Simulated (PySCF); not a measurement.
# C5H10GeO: runs on many settings, part 2 of 2

PySCF 2.14.0. Atoms count from 0. The steps go on from the part before.

### 5 NMR shieldings: PBE0/6-311G** in tetrahydrofuran

What the job is given:

```
{"job": {"kind": "nmr", "xc": "PBE0", "basis": "6-311G**", "solvent": "tetrahydrofuran", "pop": false, "scf": {"guess": "vsap"}}, "charge": 0, "multiplicity": 1}
C     -1.839619     1.539042     0.660702
C     -1.894434     0.293897     0.229510
C     -0.908710    -0.313897    -0.722767
C     -0.317587    -1.566931    -0.150698
C      0.935666    -1.769273     0.228524
O      2.004095    -0.940604     0.197914
Ge     2.319968     0.760437    -0.057030
H     -2.565090     1.942258     1.346865
H     -1.064377     2.215937     0.334692
H     -2.680265    -0.370834     0.564930
H     -0.129285     0.416177    -0.961920
H     -1.430015    -0.571021    -1.652189
H     -1.005777    -2.389702    -0.023140
H      1.225200    -2.738048     0.625763
H      2.146911     1.122386    -1.509845
H      3.753964     0.781970     0.353247
H      1.442356     1.600236     0.824457
```

With the program's defaults for keys left out, this is: GIAO PBE0/6-311G** NMR shielding, non-relativistic, IEF-PCM tetrahydrofuran.

The program printed:

```text
final grid: 134008 points
cycle   1  E = -2343.9057159968  dE =  2.733e+00  |g| = 3.723e+00  |ddm| = 1.812e+01
cycle   2  E = -2334.3830083140  dE =  9.523e+00  |g| = 6.966e+00  |ddm| = 1.857e+01
cycle   3  E = -2347.7066701308  dE = -1.332e+01  |g| = 1.446e+00  |ddm| = 4.648e+00
cycle   4  E = -2347.9844200289  dE = -2.777e-01  |g| = 9.266e-01  |ddm| = 1.515e+00
cycle   5  E = -2348.1577920648  dE = -1.734e-01  |g| = 1.966e-01  |ddm| = 5.638e-01
cycle   6  E = -2348.1655271856  dE = -7.735e-03  |g| = 7.142e-02  |ddm| = 1.695e-01
cycle   7  E = -2348.1666830251  dE = -1.156e-03  |g| = 3.279e-02  |ddm| = 7.199e-02
cycle   8  E = -2348.1668802775  dE = -1.973e-04  |g| = 1.002e-02  |ddm| = 2.858e-02
cycle   9  E = -2348.1669011649  dE = -2.089e-05  |g| = 3.629e-03  |ddm| = 8.521e-03
cycle  10  E = -2348.1669041241  dE = -2.959e-06  |g| = 8.078e-04  |ddm| = 2.605e-03
cycle  11  E = -2348.1669042509  dE = -1.268e-07  |g| = 2.524e-04  |ddm| = 7.425e-04
cycle  12  E = -2348.1669042666  dE = -1.574e-08  |g| = 4.314e-05  |ddm| = 2.147e-04
cycle  13  E = -2348.1669042670  dE = -3.834e-10  |g| = 1.743e-05  |ddm| = 4.344e-05
converged SCF energy = -2348.1669042670

GIAO shielding tensors (ppm)
atom      isotropic    diamagn.    paramagn.     s11        s22        s33       span
  0 C       73.501     254.172    -180.672    -33.336     90.039    163.800    197.136
  1 C       43.896     255.171    -211.275    -78.730     52.836    157.583    236.312
  2 C      154.768     246.565     -91.796    137.503    149.963    176.840     39.337
  3 C       83.279     258.844    -175.564    -15.306    113.776    151.368    166.675
  4 C       41.648     247.219    -205.571    -54.591     73.217    106.319    160.911
  5 O      261.459     396.315    -134.856    164.563    245.630    374.185    209.622
  6 Ge    1408.635    2755.921   -1347.285   1285.883   1326.090   1613.933    328.050
  7 H       26.774      29.809      -3.035     24.416     25.838     30.069      5.653
  8 H       26.529      32.853      -6.324     23.386     26.303     29.898      6.512
  9 H       25.735      31.309      -5.574     23.223     25.564     28.418      5.195
 10 H       28.598      35.055      -6.457     24.818     28.011     32.966      8.148
 11 H       29.084      31.082      -1.998     25.283     27.305     34.663      9.380
 12 H       27.246      32.381      -5.135     24.794     27.536     29.406      4.612
 13 H       25.371      28.862      -3.491     21.114     27.082     27.917      6.803
 14 H       26.142      29.338      -3.196     20.069     22.192     36.167     16.098
 15 H       26.762      28.713      -1.951     19.302     22.504     38.479     19.177
 16 H       26.284      30.664      -4.380     19.703     22.913     36.236     16.533
```

It took 40 s on 1 thread of Arm Neoverse V1, shared host; peak memory 1.2 GiB.

This run: σ C4 41.6, C1 43.9, C0 73.5, C3 83.3, H13 25.37, H9 25.74 ppm.

### 6 TDDFT and polarisability: KT3/def2-SVPD

The job, as its differences from that of step 5:

```diff
@@ -1,4 +1,4 @@
-{"job": {"kind": "nmr", "xc": "PBE0", "basis": "6-311G**", "solvent": "tetrahydrofuran", "pop": false, "scf": {"guess": "vsap"}}, "charge": 0, "multiplicity": 1}
+{"job": {"kind": "uv", "xc": "KT3", "basis": "def2-SVPD", "nstates": 1, "ntriplets": 2, "tda": true, "scf": {"damp": 2.0, "max_cycle": 89}}, "charge": 0, "multiplicity": 1}
 C     -1.839619     1.539042     0.660702
-C     -1.894434     0.293897     0.229510
+C     -1.845100     1.414528     0.617583
 C     -0.908710    -0.313897    -0.722767
```

With the program's defaults for keys left out, this is: TDA KT3/def2-SVPD, vertical, gas phase, core orbitals frozen in the response.

The program printed, shortened:

```text
damping 2.00 in the first 6 cycles
final grid: 134008 points
cycle   1  E = -2279.7450844375  dE =  2.494e+01  |g| = 1.011e+00  |ddm| = 1.006e+03
cycle   2  E = -2277.2782431620  dE =  2.467e+00  |g| = 3.178e+00  |ddm| = 2.164e+02
cycle   3  E = -2218.0758935261  dE =  5.920e+01  |g| = 1.250e+01  |ddm| = 4.034e+02
cycle   4  E = -1533.2079786391  dE =  6.849e+02  |g| = 2.487e+01  |ddm| = 7.254e+03
cycle   5  E = -554.7786531266  dE =  9.784e+02  |g| = 1.629e+01  |ddm| = 3.571e+04
cycle   6  E = -1937.7920273411  dE = -1.383e+03  |g| = 1.365e+01  |ddm| = 4.179e+04
cycle   7  E = -1535.6468773150  dE =  4.021e+02  |g| = 3.544e+01  |ddm| = 6.386e+03
cycle   8  E = -1726.9768011653  dE = -1.913e+02  |g| = 2.768e+01  |ddm| = 2.971e+03
cycle   9  E = -1843.3310397485  dE = -1.164e+02  |g| = 2.341e+01  |ddm| = 2.100e+03
cycle  10  E = -2033.1245079140  dE = -1.898e+02  |g| = 1.967e+01  |ddm| = 2.262e+03
[... 14 cycles left out ...]
cycle  25  E = -2280.0311416597  dE = -2.028e-02  |g| = 1.033e-01  |ddm| = 4.568e+00
cycle  26  E = -2280.0349784880  dE = -3.837e-03  |g| = 6.398e-02  |ddm| = 2.351e+00
cycle  27  E = -2280.0361103127  dE = -1.132e-03  |g| = 4.347e-02  |ddm| = 1.651e+00
cycle  28  E = -2280.0371347436  dE = -1.024e-03  |g| = 9.596e-03  |ddm| = 1.425e+00
cycle  29  E = -2280.0371866861  dE = -5.194e-05  |g| = 2.433e-03  |ddm| = 4.071e-01
cycle  30  E = -2280.0371897817  dE = -3.096e-06  |g| = 4.942e-04  |ddm| = 1.139e-01
cycle  31  E = -2280.0371899046  dE = -1.229e-07  |g| = 2.627e-04  |ddm| = 2.246e-02
cycle  32  E = -2280.0371899241  dE = -1.942e-08  |g| = 1.306e-04  |ddm| = 6.017e-03
cycle  33  E = -2280.0371899337  dE = -9.586e-09  |g| = 2.151e-05  |ddm| = 4.520e-03
cycle  34  E = -2280.0371899336  dE =  5.912e-11  |g| = 7.889e-06  |ddm| = 7.702e-04
converged SCF energy = -2280.0371899336

Static polarisability (au): isotropic 131.496, principal 82.117 129.237 183.135

Singlet excitations
state   eV       nm        f      main configurations
  1   2.5047    495.0   0.29542   H->L 0.77, H-1->L 0.10

Triplet excitations (Tamm-Dancoff, eV): 0.0066 1.0952
```

Run time: 1.9 min. Hardware: 1 thread of Arm Neoverse V1, shared host; peak memory 0.86 GiB.

A normal end doesn't make this result sound: one atom of the first bond was moved so that the bond is 0.1 times as long. Its HOMO lies at -4.88 eV, against -5.12 eV in step 2 (PW91/cc-pVDZ), a different level, so the two don't compare directly.

### 7 Comparing the runs: NMR shifts

Isotropic shieldings (ppm) of some atoms, chosen among heavy atoms and hydrogens apart, means over like atoms, with basis size and wall time:

```
                             run    C4    C1    C0    H14    H10     O5   Ge6  functions  time
                    PW91/cc-pVDZ  56.1  57.9  85.6  26.10  28.52  244.5  1560        161  45 s
                 revPBE/pcSseg-1  36.0  38.9  67.9  26.32  28.62  237.0  1353        193  44 s
PBE0/6-311G** in tetrahydrofuran  41.6  43.9  73.5  26.40  28.84  261.5  1409        212  40 s
```

### 8 Outcome

The summary covers parts 1 to 2.

```
                                                             quantity                                            value
                                ¹³C shifts against TMS (PW91/cc-pVDZ)             138.6, 136.7, 109.0, 101.3, 37.4 ppm
¹H shifts against TMS (PW91/cc-pVDZ, means over atoms taken as alike)     6.47, 5.93, 5.54, 5.23, 4.98, 4.38, 3.12 ppm
                                ¹⁷O shifts against H2O (PW91/cc-pVDZ)                                         99.1 ppm
                                      shieldings of Ge (PW91/cc-pVDZ)                                   Ge6 1559.8 ppm
                                      lowest singlet (PBE0/def2-SVPD)                      5.51 eV (225 nm), f = 0.001
                             brightest single state of those computed                      state 5, 6.73 eV, f = 0.183
                                                       lowest triplet                                          4.32 eV
                                        range of the shielding of Ge6                                 1353 to 1560 ppm
                                        property runs in this session  5, of which 0 failed and 1 gave unsound results
```

What this shows: Single values in the summary come from the first run of each kind that ended normally (PW91/cc-pVDZ; PBE0/def2-SVPD), which need not be the best level. At PW91/cc-pVDZ: The largest span, 311 ppm, is at Ge6, where the paramagnetic term is -1198 ppm. The first singlet state (HOMO→LUMO 0.56, HOMO→LUMO+1 0.41) lies at 5.51 eV and is dark; of the 6 states computed, the strongest absorption comes from state 5 at 6.73 eV. The lowest triplet lies 1.19 eV below the lowest singlet (triplets in Tamm-Dancoff, singlets in full TDDFT). Across the 3 runs the shielding of Ge6 moves most, between 1353 (revPBE/pcSseg-1) and 1560 ppm (PW91/cc-pVDZ). Spin-orbit coupling is left out, which matters for shieldings and couplings at and beside the heavy atoms.
